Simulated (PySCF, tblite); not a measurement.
# C8H11N: changes of charge, part 2 of 4

tblite 0.8.0 and PySCF 2.14.0. Atoms count from 0. The steps go on from the part before.

## Step 8: Vibrational analysis with GFN2-xTB

What the job is given:

```
{"job": {"kind": "ir", "xc": "GFN2-xTB", "basis": "xTB"}, "charge": 1, "multiplicity": 2}
C      2.992303     0.730865     0.040766
C      1.579130     0.283748     0.020038
C      1.292125    -1.105722     0.103291
C     -0.009742    -1.572019     0.104505
C     -1.087608    -0.705812     0.020452
C     -2.483730    -1.198733     0.037746
C     -0.808999     0.709146    -0.084341
N     -1.808108     1.585213    -0.185039
C      0.527202     1.161398    -0.077907
H      3.539162     0.285639    -0.791177
H      3.479982     0.384879     0.952879
H      3.075653     1.811823    -0.018062
H      2.112953    -1.804395     0.166813
H     -0.193825    -2.633146     0.173201
H     -2.508264    -2.279064     0.145684
H     -3.044259    -0.759920     0.865519
H     -3.004603    -0.937703    -0.885807
H     -2.771800     1.287094    -0.194413
H     -1.614946     2.573498    -0.259967
H      0.712196     2.222846    -0.152518
```

Log:

```text
mode    cm-1     km/mol
  1      95.4      1.38
  2     101.7      4.18
  3     140.2      7.63
  4     180.6      1.81
  5     267.7      0.16
  6     284.8      1.88
  7     310.2      1.44
  8     382.8      1.09
  9     414.4      1.86
 10     456.4      1.56
 11     489.9      1.75
 12     509.8     82.83
 13     538.3      0.66
 14     548.0    152.89
 15     659.3      0.03
 16     719.3      1.40
 17     770.5      0.36
 18     789.4     17.58
 19     862.9      3.61
 20     914.4      2.47
 21     940.4      2.55
 22     965.7     26.37
 23     977.7      8.67
 24     997.5     33.07
 25    1002.4      0.85
 26    1028.3     11.96
 27    1146.0     15.81
 28    1191.4     60.19
 29    1223.7      5.15
 30    1247.7      4.43
 31    1325.9      3.48
 32    1354.2    133.29
 33    1371.3      4.43
 34    1380.1    153.04
 35    1388.2     16.06
 36    1425.7     17.86
 37    1431.8     21.92
 38    1437.2     46.55
 39    1444.6     33.48
 40    1460.3     44.17
 41    1492.7    214.96
 42    1507.6    171.97
 43    1562.9     24.87
 44    2976.1      0.19
 45    2992.5      5.03
 46    2995.2      0.01
 47    3014.0     17.93
 48    3070.1      4.35
 49    3072.2      0.94
 50    3091.9      3.01
 51    3096.1      0.51
 52    3106.9      0.75
 53    3422.2    194.49
 54    3481.6     53.40
ZPE 436.985  H(298)-E 464.392  G(298)-E 347.190 kJ/mol  S 393.10 J/(mol K)
```

The strongest bands and the atoms that carry them (share of the mass-weighted mode):

```tsv
cm⁻¹	km/mol	atoms
510	82.8	H17 67 %
548	152.9	H18 76 %, N7 15 %
1191	60.2	H19 38 %, C1 25 %
1354	133.3	C6 19 %, C3 14 %, C2 13 %, H15 11 %
1380	153.0	H9 20 %, H10 20 %
1493	215.0	C4 22 %, C3 13 %, C2 12 %
1508	172.0	C6 40 %, N7 25 %
3422	194.5	H18 57 %, H17 39 %
```

## Step 9: Geometry optimisation at PBE0-D3(BJ)/def2-SVP

This step treats C₈H₁₁N+ (doublet), labelled `C[C]1C=C(N)C(C)=C[CH+]1` (the label fixes atoms and charge, not where charge and spin sit).

Settings changed since step 8:

```diff
@@ -1,2 +1,2 @@
-{"job": {"kind": "ir", "xc": "GFN2-xTB", "basis": "xTB"}, "charge": 1, "multiplicity": 2}
+{"job": {"xc": "PBE0", "basis": "def2-SVP", "d3": "d3bj", "grid": 1, "kind": "geom"}, "charge": 1, "multiplicity": 2}
 C      2.992303     0.730865     0.040766
```

Log:

```text
step   0  E = -365.29967243  max force = 0.009090
step   1  E = -365.30151432  max force = 0.002395
step   2  E = -365.30153818  max force = 0.000287
step   3  E = -365.30153885  max force = 0.000097
optimisation converged
```

Run time: 96 s. Hardware: 1 thread of Intel Xeon Platinum 8488C, shared host; peak memory 0.77 GiB.

Step by step:

```tsv
step	energy from step 0 (eV)	largest force component (eV/Å)
0	0.0000	0.4674
1	-0.0501	0.1232
2	-0.0508	0.0148
3	-0.0508	0.0050
```

Close pairs (by a distance rule), those that changed most:

```tsv
bond	before (Å)	after (Å)	change (Å)
C6–C8	1.411	1.427	+0.016
C2–C3	1.383	1.398	+0.015
C2–H12	1.080	1.093	+0.013
C8–H19	1.080	1.093	+0.013
C3–H13	1.079	1.092	+0.013
C5–H16	1.092	1.104	+0.012
C5–H15	1.092	1.104	+0.012
C0–H11	1.086	1.097	+0.011
```

The final coordinates are the input of the step that follows.

```tsv
at the end point	value
point group (found at 0.08 Å tolerance)	Cs
rotational constants (GHz, main isotopes)	3.047, 1.292, 0.918
⟨S²⟩	0.777
```

## Step 10: Single point (C₈H₁₁N): wB97X-D3(BJ)/ma-def2-SVP

Geometry: PBE0-D3(BJ)/def2-SVP, that of another charge or spin state.

What the job is given:

```
{"job": {"kind": "sp", "xc": "wB97X", "basis": "ma-def2-SVP", "d3": "d3bj", "grid": 2}, "charge": 0, "multiplicity": 1}
C      3.018521     0.737003     0.005921
C      1.596197     0.289123     0.008880
C      1.291935    -1.106245     0.096153
C     -0.022988    -1.580577     0.103071
C     -1.103136    -0.717331     0.025907
C     -2.514150    -1.197000     0.029886
C     -0.803868     0.699601    -0.062448
N     -1.801870     1.573391    -0.137331
C      0.544117     1.167964    -0.068578
H      3.562094     0.287391    -0.840374
H      3.528524     0.403997     0.923961
H      3.107150     1.828214    -0.064359
H      2.116523    -1.821239     0.159928
H     -0.204420    -2.655202     0.171589
H     -2.555426    -2.289159     0.120766
H     -3.085805    -0.775412     0.874480
H     -3.037878    -0.925112    -0.902902
H     -2.772033     1.275104    -0.136531
H     -1.623097     2.571200    -0.200833
H      0.725961     2.243504    -0.136386
```

Log:

```text
coarse grid: 16576 points
cycle   1  E = -366.0903785789  dE =  1.815e+00  |g| = 3.363e-01  |ddm| = 1.345e+01
cycle   2  E = -366.1214795528  dE = -3.110e-02  |g| = 1.892e-01  |ddm| = 1.773e+00
cycle   3  E = -366.1297655379  dE = -8.286e-03  |g| = 6.115e-02  |ddm| = 7.387e-01
cycle   4  E = -366.1307563653  dE = -9.908e-04  |g| = 2.340e-02  |ddm| = 2.645e-01
cycle   5  E = -366.1308981882  dE = -1.418e-04  |g| = 3.475e-03  |ddm| = 9.594e-02
cycle   6  E = -366.1309034104  dE = -5.222e-06  |g| = 1.500e-03  |ddm| = 2.688e-02
final grid: 159752 points
cycle   7  E = -366.1665201825  dE = -2.421e-05  |g| = 2.866e-03  |ddm| = 2.493e-01
cycle   8  E = -366.1665212587  dE = -1.076e-06  |g| = 2.378e-03  |ddm| = 3.605e-02
cycle   9  E = -366.1665224389  dE = -1.180e-06  |g| = 2.965e-04  |ddm| = 6.920e-03
cycle  10  E = -366.1665224760  dE = -3.713e-08  |g| = 2.069e-04  |ddm| = 2.214e-03
cycle  11  E = -366.1665224911  dE = -1.511e-08  |g| = 4.423e-05  |ddm| = 7.590e-04
cycle  12  E = -366.1665224934  dE = -2.307e-09  |g| = 3.015e-05  |ddm| = 3.005e-04
converged SCF energy = -366.1665224934
```

Wall time 19 s (1 thread of Intel Xeon Platinum 8488C, shared host); peak memory 1 GiB.

## Step 11: Single point (C8H11N+ (doublet), C[C]1C=C(N)C(C)=C[CH+]1): wB97X-D3(BJ)/ma-def2-SVP

Geometry: PBE0-D3(BJ)/def2-SVP.

Settings changed since step 10:

```diff
@@ -1,2 +1,2 @@
-{"job": {"kind": "sp", "xc": "wB97X", "basis": "ma-def2-SVP", "d3": "d3bj", "grid": 2}, "charge": 0, "multiplicity": 1}
+{"job": {"kind": "sp", "xc": "wB97X", "basis": "ma-def2-SVP", "d3": "d3bj", "grid": 2}, "charge": 1, "multiplicity": 2}
 C      3.018521     0.737003     0.005921
```

Log:

```text
final grid: 159752 points
cycle   1  E = -365.8900119468  dE = -2.250e-02  |g| = 1.587e-01  |ddm| = 1.361e+00
cycle   2  E = -365.8966629546  dE = -6.651e-03  |g| = 1.164e-01  |ddm| = 1.073e+00
cycle   3  E = -365.9033642752  dE = -6.701e-03  |g| = 1.499e-02  |ddm| = 3.735e-01
cycle   4  E = -365.9036053939  dE = -2.411e-04  |g| = 8.403e-03  |ddm| = 5.076e-02
cycle   5  E = -365.9038037808  dE = -1.984e-04  |g| = 4.282e-03  |ddm| = 4.023e-02
cycle   6  E = -365.9038602670  dE = -5.649e-05  |g| = 2.291e-03  |ddm| = 2.121e-02
cycle   7  E = -365.9038830125  dE = -2.275e-05  |g| = 9.815e-04  |ddm| = 1.711e-02
cycle   8  E = -365.9038872125  dE = -4.200e-06  |g| = 5.137e-04  |ddm| = 6.648e-03
cycle   9  E = -365.9038881528  dE = -9.402e-07  |g| = 2.126e-04  |ddm| = 3.653e-03
cycle  10  E = -365.9038883121  dE = -1.593e-07  |g| = 1.157e-04  |ddm| = 1.436e-03
cycle  11  E = -365.9038883486  dE = -3.647e-08  |g| = 6.145e-05  |ddm| = 5.249e-04
cycle  12  E = -365.9038883662  dE = -1.765e-08  |g| = 4.443e-05  |ddm| = 3.481e-04
cycle  13  E = -365.9038883782  dE = -1.203e-08  |g| = 2.920e-05  |ddm| = 3.163e-04
cycle  14  E = -365.9038883834  dE = -5.207e-09  |g| = 1.884e-05  |ddm| = 1.891e-04
converged SCF energy = -365.9038883834
```

It took 43 s on 1 thread of Intel Xeon Platinum 8488C, shared host; peak memory 1.3 GiB.

## Step 12: Single point (C₈H₁₁N): wB97X-D3(BJ)/ma-def2-SVP in acetonitrile

Geometry: PBE0-D3(BJ)/def2-SVP.

What the job is given:

```
{"job": {"kind": "sp", "xc": "wB97X", "basis": "ma-def2-SVP", "d3": "d3bj", "grid": 2, "solvent": "acetonitrile"}, "charge": 0, "multiplicity": 1}
C      3.007062     0.743612     0.034907
C      1.590668     0.243372     0.032843
C      1.317311    -1.128216     0.091079
C     -0.000708    -1.574307     0.092906
C     -1.082942    -0.694948     0.037519
C     -2.499974    -1.183333     0.058741
C     -0.814199     0.689047    -0.028220
N     -1.856158     1.600089    -0.039339
C      0.517813     1.131671    -0.028531
H      3.577726     0.329072    -0.811358
H      3.533255     0.443165     0.955126
H      3.050666     1.839729    -0.033880
H      2.138467    -1.848005     0.136559
H     -0.205019    -2.647987     0.142040
H     -2.542289    -2.275815     0.165345
H     -3.067023    -0.739386     0.894822
H     -3.041975    -0.926568    -0.870024
H     -2.733236     1.274413    -0.423698
H     -1.619334     2.535268    -0.343269
H      0.715007     2.207405    -0.075832
```

Log:

```text
final grid: 159752 points
cycle   1  E = -366.1834296610  dE = -1.089e-03  |g| = 1.910e-02  |ddm| = 1.354e+00
cycle   2  E = -366.1835536285  dE = -1.240e-04  |g| = 1.025e-02  |ddm| = 3.406e-01
cycle   3  E = -366.1835865870  dE = -3.296e-05  |g| = 2.448e-03  |ddm| = 7.790e-02
cycle   4  E = -366.1835914559  dE = -4.869e-06  |g| = 9.262e-04  |ddm| = 6.387e-02
cycle   5  E = -366.1835918253  dE = -3.694e-07  |g| = 2.639e-04  |ddm| = 1.047e-02
cycle   6  E = -366.1835918646  dE = -3.933e-08  |g| = 9.113e-05  |ddm| = 5.900e-03
cycle   7  E = -366.1835918709  dE = -6.264e-09  |g| = 3.652e-05  |ddm| = 2.704e-03
converged SCF energy = -366.1835918709
```

It took 19 s on 1 thread of Intel Xeon Platinum 8488C, shared host; peak memory 1.3 GiB.

## Step 13: Single point (C₈H₁₁N+ (doublet), C[C]1C=C(N)C(C)=C[CH+]1): wB97X-D3(BJ)/ma-def2-SVP in acetonitrile

Geometry: PBE0-D3(BJ)/def2-SVP.

What the job is given:

```
{"job": {"kind": "sp", "xc": "wB97X", "basis": "ma-def2-SVP", "d3": "d3bj", "grid": 2, "solvent": "acetonitrile"}, "charge": 1, "multiplicity": 2}
C      3.018521     0.737003     0.005921
C      1.596197     0.289123     0.008880
C      1.291935    -1.106245     0.096153
C     -0.022988    -1.580577     0.103071
C     -1.103136    -0.717331     0.025907
C     -2.514150    -1.197000     0.029886
C     -0.803868     0.699601    -0.062448
N     -1.801870     1.573391    -0.137331
C      0.544117     1.167964    -0.068578
H      3.562094     0.287391    -0.840374
H      3.528524     0.403997     0.923961
H      3.107150     1.828214    -0.064359
H      2.116523    -1.821239     0.159928
H     -0.204420    -2.655202     0.171589
H     -2.555426    -2.289159     0.120766
H     -3.085805    -0.775412     0.874480
H     -3.037878    -0.925112    -0.902902
H     -2.772033     1.275104    -0.136531
H     -1.623097     2.571200    -0.200833
H      0.725961     2.243504    -0.136386
```

Log:

```text
final grid: 159752 points
cycle   1  E = -365.9870157059  dE = -1.386e-03  |g| = 1.589e-02  |ddm| = 1.050e+00
cycle   2  E = -365.9872200175  dE = -2.043e-04  |g| = 1.052e-02  |ddm| = 2.285e-01
cycle   3  E = -365.9873134271  dE = -9.341e-05  |g| = 5.078e-03  |ddm| = 4.153e-02
cycle   4  E = -365.9873705897  dE = -5.716e-05  |g| = 2.235e-03  |ddm| = 5.483e-02
cycle   5  E = -365.9873924805  dE = -2.189e-05  |g| = 1.588e-03  |ddm| = 2.380e-02
cycle   6  E = -365.9874042582  dE = -1.178e-05  |g| = 7.086e-04  |ddm| = 1.952e-02
cycle   7  E = -365.9874076332  dE = -3.375e-06  |g| = 3.887e-04  |ddm| = 8.823e-03
cycle   8  E = -365.9874085304  dE = -8.972e-07  |g| = 2.485e-04  |ddm| = 3.486e-03
cycle   9  E = -365.9874088926  dE = -3.622e-07  |g| = 1.377e-04  |ddm| = 2.169e-03
cycle  10  E = -365.9874090365  dE = -1.439e-07  |g| = 8.719e-05  |ddm| = 1.165e-03
cycle  11  E = -365.9874090941  dE = -5.762e-08  |g| = 4.406e-05  |ddm| = 8.556e-04
cycle  12  E = -365.9874091087  dE = -1.452e-08  |g| = 2.348e-05  |ddm| = 4.723e-04
cycle  13  E = -365.9874091112  dE = -2.571e-09  |g| = 1.269e-05  |ddm| = 2.784e-04
converged SCF energy = -365.9874091112
```

Run time: 43 s. Hardware: 1 thread of Intel Xeon Platinum 8488C, shared host; peak memory 1.3 GiB.

## Step 14: Changes of charge: wB97X-D3(BJ)/ma-def2-SVP

This step combines the energies above: geometries from PBE0-D3(BJ)/def2-SVP, zero-point and thermal terms from GFN2-xTB.

What the job is given:

```
{"job": {"kind": "rx", "dirs": [1], "geom": {"xc": "PBE0", "basis": "def2-SVP", "d3": "d3bj", "grid": 1}, "level": {"xc": "wB97X", "basis": "ma-def2-SVP", "d3": "d3bj", "solvents": ["acetonitrile"]}}, "charge": 0, "multiplicity": 1}
C      3.007062     0.743612     0.034907
C      1.590668     0.243372     0.032843
C      1.317311    -1.128216     0.091079
C     -0.000708    -1.574307     0.092906
C     -1.082942    -0.694948     0.037519
C     -2.499974    -1.183333     0.058741
C     -0.814199     0.689047    -0.028220
N     -1.856158     1.600089    -0.039339
C      0.517813     1.131671    -0.028531
H      3.577726     0.329072    -0.811358
H      3.533255     0.443165     0.955126
H      3.050666     1.839729    -0.033880
H      2.138467    -1.848005     0.136559
H     -0.205019    -2.647987     0.142040
H     -2.542289    -2.275815     0.165345
H     -3.067023    -0.739386     0.894822
H     -3.041975    -0.926568    -0.870024
H     -2.733236     1.274413    -0.423698
H     -1.619334     2.535268    -0.343269
H      0.715007     2.207405    -0.075832
```

Output (the driver's rows laid out field by field):

```text
ionisation and electron attachment, wB97X-D3(BJ)/ma-def2-SVP // PBE0-D3(BJ)/def2-SVP

row 1
  change                  oxidation
  charge                  1
  multiplicity            2
  vertical_ev             7.6553
  vertical_s2             0.784
  formula                 C8H11N
  smiles                  C[C]1C=C(N)C(C)=C[CH+]1
  kept                    yes
  pieces                  1
  point_group             Cs
  adiabatic_electronic_ev 7.3417
  adiabatic_ev            7.2929
  free_energy_ev          7.2867
  s2                      0.789
  bonds_moved             6 7 1.384 1.329; 4 6 1.411 1.451; 1 2 1.4 1.431; 6 8 1.404 1.427
  spin_on                 2 C 0.413; 7 N 0.302; 4 C 0.293; 3 C -0.153
  charge_moved            7 N 0.19; 2 C 0.146; 4 C 0.102
  vertical_back_ev        7.1466
  relaxation_parent_ev    0.195
  relaxation_ion_ev       0.3136
  reorganisation_ev       0.5086
  solution                solvent acetonitrile, absolute_potential_v 5.2834, solvation_parent_kj -26.0, solvation_ion_kj -219.28
```

Run time: 5.8 min. Hardware: 1 thread of Intel Xeon Platinum 8488C, shared host; peak memory 1.3 GiB.

Energy taken up on oxidation, or given off on reduction (eV; adiabatic with zero-point energy):

```tsv
change	product	vertical	adiabatic	free energy	reorganisation	⟨S²⟩
oxidation (multiplicity 2)	C[C]1C=C(N)C(C)=C[CH+]1	7.66	7.29	7.29	0.51	0.79
```

On oxidation to multiplicity 2 charge changes most on N7 (+0.19 e), C2 (+0.15 e), C4 (+0.10 e); the spin sits on C2 (0.41), N7 (0.30), C4 (0.29); the bond C6–N7 goes from 1.384 to 1.329 Å; the absolute potential is 5.28 V in acetonitrile.

## Step 15: Single point (C8H11N): HSE06/6-311+G**

Geometry: PBE0-D3(BJ)/def2-SVP.

Settings changed since step 14:

```diff
@@ -1,2 +1,2 @@
-{"job": {"kind": "rx", "dirs": [1], "geom": {"xc": "PBE0", "basis": "def2-SVP", "d3": "d3bj", "grid": 1}, "level": {"xc": "wB97X", "basis": "ma-def2-SVP", "d3": "d3bj", "solvents": ["acetonitrile"]}}, "charge": 0, "multiplicity": 1}
+{"job": {"kind": "sp", "xc": "HSE06", "basis": "6-311+G**", "grid": 2, "scf": {"conv": 1e-06}}, "charge": 0, "multiplicity": 1}
 C      3.007062     0.743612     0.034907
```

Log:

```text
final grid: 159752 points
cycle   1  E = -365.8496556524  dE =  1.267e+00  |g| = 5.143e-01  |ddm| = 1.006e+01
cycle   2  E = -365.8228442129  dE =  2.681e-02  |g| = 6.093e-01  |ddm| = 6.626e+00
cycle   3  E = -365.9223217644  dE = -9.948e-02  |g| = 8.566e-02  |ddm| = 4.593e+00
cycle   4  E = -365.9231230006  dE = -8.012e-04  |g| = 6.596e-02  |ddm| = 5.714e-01
cycle   5  E = -365.9243319747  dE = -1.209e-03  |g| = 1.081e-02  |ddm| = 3.860e-01
cycle   6  E = -365.9243603134  dE = -2.834e-05  |g| = 2.941e-03  |ddm| = 5.894e-02
cycle   7  E = -365.9243620519  dE = -1.738e-06  |g| = 1.158e-03  |ddm| = 2.637e-02
cycle   8  E = -365.9243623906  dE = -3.387e-07  |g| = 2.945e-04  |ddm| = 6.091e-03
converged SCF energy = -365.9243623906
```

It took 40 s on 1 thread of Intel Xeon Platinum 8488C, shared host; peak memory 1.2 GiB.

(Continued in part 3 of 4.)
